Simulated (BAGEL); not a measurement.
**HF/6-31G(d) (density fitting with qzvpp-jkfit, spherical functions) run of C3H7B (SMILES C=CBC)**

What is the energy change on altering one bond length of C3H7B at HF/6-31G* (density fitting with qzvpp-jkfit, spherical functions)? 

The results are computed with BAGEL 1.2.2.

3 further runs of the same task are left out: 1 that didn't finish, 2 set aside as unsound or not needed.

### 1 The system as given

C3H7B has 11 atoms, charge 0, and is taken as a singlet. SMILES: `C=CBC`. The coordinates come from a PBE0-D4/def2-TZVP relaxation. This is one conformer, not always the lowest.

Bond lengths: C1–C2 1.337 Å, C2–B3 1.544 Å, B3–C4 1.560 Å, C1–H5 1.087 Å, C1–H6 1.087 Å, C2–H7 1.091 Å, B3–H8 1.203 Å, C4–H9 1.098 Å, C4–H10 1.090 Å, C4–H11 1.098 Å. Some angles: C1–C2–B3 121.1°, C2–B3–C4 121.9°, C1–C2–H7 117.6°, B3–C2–H7 121.2°, C2–C1–H5 123.0°, C2–C1–H6 120.6°, C2–B3–H8 116.7°, C4–B3–H8 121.5°, B3–C4–H9 109.7°, B3–C4–H10 115.5°.

### 2 A single-point energy at HF/6-31G(d) (density fitting with qzvpp-jkfit, spherical functions)

Input file hf.json:

```json
{ "bagel" : [

{
  "title" : "molecule",
  "basis" : "6-31gs.json",
  "df_basis" : "qzvpp-jkfit",
  "angstrom" : true,
  "geometry" : [
    { "atom" : "C", "xyz" : [      -1.811200,       0.396800,       0.970100 ] },
    { "atom" : "C", "xyz" : [      -0.942800,      -0.124700,       0.097600 ] },
    { "atom" : "B", "xyz" : [       0.556800,       0.239600,       0.148600 ] },
    { "atom" : "C", "xyz" : [       1.587000,      -0.368900,      -0.853000 ] },
    { "atom" : "H", "xyz" : [      -2.871700,       0.158400,       0.964800 ] },
    { "atom" : "H", "xyz" : [      -1.475800,       1.092700,       1.734300 ] },
    { "atom" : "H", "xyz" : [      -1.331100,      -0.818800,      -0.648500 ] },
    { "atom" : "H", "xyz" : [       0.894500,       1.017600,       1.001800 ] },
    { "atom" : "H", "xyz" : [       1.279900,      -0.144300,      -1.882900 ] },
    { "atom" : "H", "xyz" : [       2.618100,      -0.040700,      -0.722200 ] },
    { "atom" : "H", "xyz" : [       1.561700,      -1.464800,      -0.790200 ] }
  ]
},

{ "title" : "hf" },

{ "title" : "print", "file" : "orbitals.molden", "orbitals" : true }

]}
```

The basis set 6-31G* is read from a file made from the Basis Set Exchange's data (not shown).

On the command line:

```bash
BAGEL_NUM_THREADS=1 BAGEL hf.json > hf.out
```

Standard output:

```text
* using 1 threads per process

  ===============================================================
  ===============================================================

  *** Geometry ***

  { "atom" : "C", "xyz" : [     -3.422672,      0.749843,      1.833223 ] },
  { "atom" : "C", "xyz" : [     -1.781634,     -0.235649,      0.184437 ] },
  { "atom" : "B", "xyz" : [      1.052200,      0.452778,      0.280813 ] },
  { "atom" : "C", "xyz" : [      2.998995,     -0.697120,     -1.611936 ] },
  { "atom" : "H", "xyz" : [     -5.426727,      0.299333,      1.823208 ] },
  { "atom" : "H", "xyz" : [     -2.788858,      2.064904,      3.277352 ] },
  { "atom" : "H", "xyz" : [     -2.515414,     -1.547308,     -1.225487 ] },
  { "atom" : "H", "xyz" : [      1.690360,      1.922985,      1.893128 ] },
  { "atom" : "H", "xyz" : [      2.418660,     -0.272687,     -3.558165 ] },
  { "atom" : "H", "xyz" : [      4.947492,     -0.076912,     -1.364760 ] },
  { "atom" : "H", "xyz" : [      2.951185,     -2.768071,     -1.493262 ] },

  Number of auxiliary basis functions:      426

  Since a DF basis is specified, we compute 2- and 3-index integrals:
    o Being stored without compression. Storage requirement is 0.017 GB

  Number of basis functions:       70
  Number of electrons      :       30

    * METHOD: MOLECULE                             0.16

  *** RHF ***

  === Nuclear Repulsion ===
    98.7222506108

      * DIIS with orbital gradients will be used.

  === RHF iteration (6-31gs.json) ===
      0       -142.22148360          0.01684775           0.03
      1       -142.32484166          0.00566353           0.03
      2       -142.33687137          0.00174951           0.04
      3       -142.33812662          0.00041334           0.04
      4       -142.33818856          0.00007625           0.04
      5       -142.33819231          0.00001686           0.04
      6       -142.33819246          0.00000587           0.04
      7       -142.33819249          0.00000162           0.04
      8       -142.33819249          0.00000050           0.04
      9       -142.33819249          0.00000023           0.04
     10       -142.33819249          0.00000006           0.04
     11       -142.33819249          0.00000002           0.04
     12       -142.33819249          0.00000001           0.04
    * SCF iteration converged.

    * Permanent dipole moment:
           (    0.297990,     0.071074,     0.004511) a.u.

    * METHOD: HF                                   0.54

    * METHOD: PRINT                                0.01

  ===============================================================
```

Wall time 0.86 s (1 thread of Arm Neoverse V2, shared host); peak memory 0.088 GiB.

### 3 The distorted shape

Input file input.json:

```json
{ "bagel" : [

{
  "title" : "molecule",
  "basis" : "6-31gs.json",
  "df_basis" : "qzvpp-jkfit",
  "angstrom" : true,
  "geometry" : [
    { "atom" : "C", "xyz" : [   -1.765140,    0.363114,    1.124567 ] },
    { "atom" : "C", "xyz" : [   -0.896740,   -0.158386,    0.252067 ] },
    { "atom" : "B", "xyz" : [    0.602860,    0.205914,    0.303067 ] },
    { "atom" : "C", "xyz" : [    1.633060,   -0.402586,   -0.698533 ] },
    { "atom" : "H", "xyz" : [   -2.825640,    0.124714,    1.119267 ] },
    { "atom" : "H", "xyz" : [   -1.429740,    1.059014,    1.888767 ] },
    { "atom" : "H", "xyz" : [   -1.285040,   -0.852486,   -0.494033 ] },
    { "atom" : "H", "xyz" : [    0.940560,    0.983914,    1.156267 ] },
    { "atom" : "H", "xyz" : [    1.279900,   -0.144300,   -1.882900 ] },
    { "atom" : "H", "xyz" : [    2.664160,   -0.074386,   -0.567733 ] },
    { "atom" : "H", "xyz" : [    1.607760,   -1.498486,   -0.635733 ] }
  ]
},
{
  "title" : "hf"
},
{
  "title" : "print",
  "file" : "orbitals.molden",
  "orbitals" : true
}

]}
```

The basis set 6-31G* is read from a file made from the Basis Set Exchange's data (not shown).

On the command line:

```bash
BAGEL_NUM_THREADS=1 BAGEL input.json > input.out
```

Standard output:

```text
* using 1 threads per process

  ===============================================================
  ===============================================================

  *** Geometry ***

  { "atom" : "C", "xyz" : [     -3.335631,      0.686186,      2.125124 ] },
  { "atom" : "C", "xyz" : [     -1.694593,     -0.299306,      0.476338 ] },
  { "atom" : "B", "xyz" : [      1.139240,      0.389121,      0.572714 ] },
  { "atom" : "C", "xyz" : [      3.086036,     -0.760777,     -1.320036 ] },
  { "atom" : "H", "xyz" : [     -5.339686,      0.235675,      2.115108 ] },
  { "atom" : "H", "xyz" : [     -2.701817,      2.001246,      3.569252 ] },
  { "atom" : "H", "xyz" : [     -2.428374,     -1.610965,     -0.933587 ] },
  { "atom" : "H", "xyz" : [      1.777401,      1.859328,      2.185028 ] },
  { "atom" : "H", "xyz" : [      2.418660,     -0.272687,     -3.558165 ] },
  { "atom" : "H", "xyz" : [      5.034533,     -0.140569,     -1.072860 ] },
  { "atom" : "H", "xyz" : [      3.038226,     -2.831728,     -1.201361 ] },

  Number of auxiliary basis functions:      426

  Since a DF basis is specified, we compute 2- and 3-index integrals:
    o Being stored without compression. Storage requirement is 0.017 GB

  Number of basis functions:       70
  Number of electrons      :       30

    * METHOD: MOLECULE                             0.16

  *** RHF ***

  === Nuclear Repulsion ===
    98.1883311701

      * DIIS with orbital gradients will be used.

  === RHF iteration (6-31gs.json) ===
      0       -142.20787443          0.01683866           0.04
      1       -142.31066424          0.00571825           0.04
      2       -142.32295944          0.00179055           0.04
      3       -142.32427715          0.00041215           0.04
      4       -142.32433914          0.00007562           0.04
      5       -142.32434295          0.00001771           0.04
      6       -142.32434312          0.00000629           0.04
      7       -142.32434314          0.00000160           0.04
      8       -142.32434314          0.00000055           0.04
      9       -142.32434314          0.00000026           0.04
     10       -142.32434314          0.00000008           0.04
     11       -142.32434314          0.00000005           0.04
     12       -142.32434314          0.00000001           0.04
    * SCF iteration converged.

    * Permanent dipole moment:
           (    0.276731,     0.087064,    -0.050314) a.u.

    * METHOD: HF                                   0.58

    * METHOD: PRINT                                0.01

  ===============================================================
```

Run time: 0.9 s. Hardware: 1 thread of Arm Neoverse V2, shared host; peak memory 0.088 GiB.

### 4 What came out

Level: HF/6-31G* (density fitting with qzvpp-jkfit, spherical functions).

| quantity | value |
| --- | --- |
| first shape: total energy | -142.33819 Eh |
| first shape: dipole moment | 0.78 D |
| first shape: HOMO energy | -10.30 eV |
| first shape: LUMO energy | 2.62 eV |
| first shape: HOMO–LUMO gap | 12.92 eV |
| distorted shape: total energy | -142.32434 Eh |
| distorted shape: dipole moment | 0.75 D |
| distorted shape: HOMO energy | -10.29 eV |
| distorted shape: LUMO energy | 2.57 eV |
| distorted shape: HOMO–LUMO gap | 12.86 eV |
| energy change with the C4–H9 bond stretched from 1.098 to 1.263 Å | 0.377 eV |

With the C4–H9 bond stretched from 1.098 to 1.263 Å the energy rises by 0.38 eV (8.7 kcal/mol). The first shape isn't relaxed at this level, so the change isn't measured from a minimum.
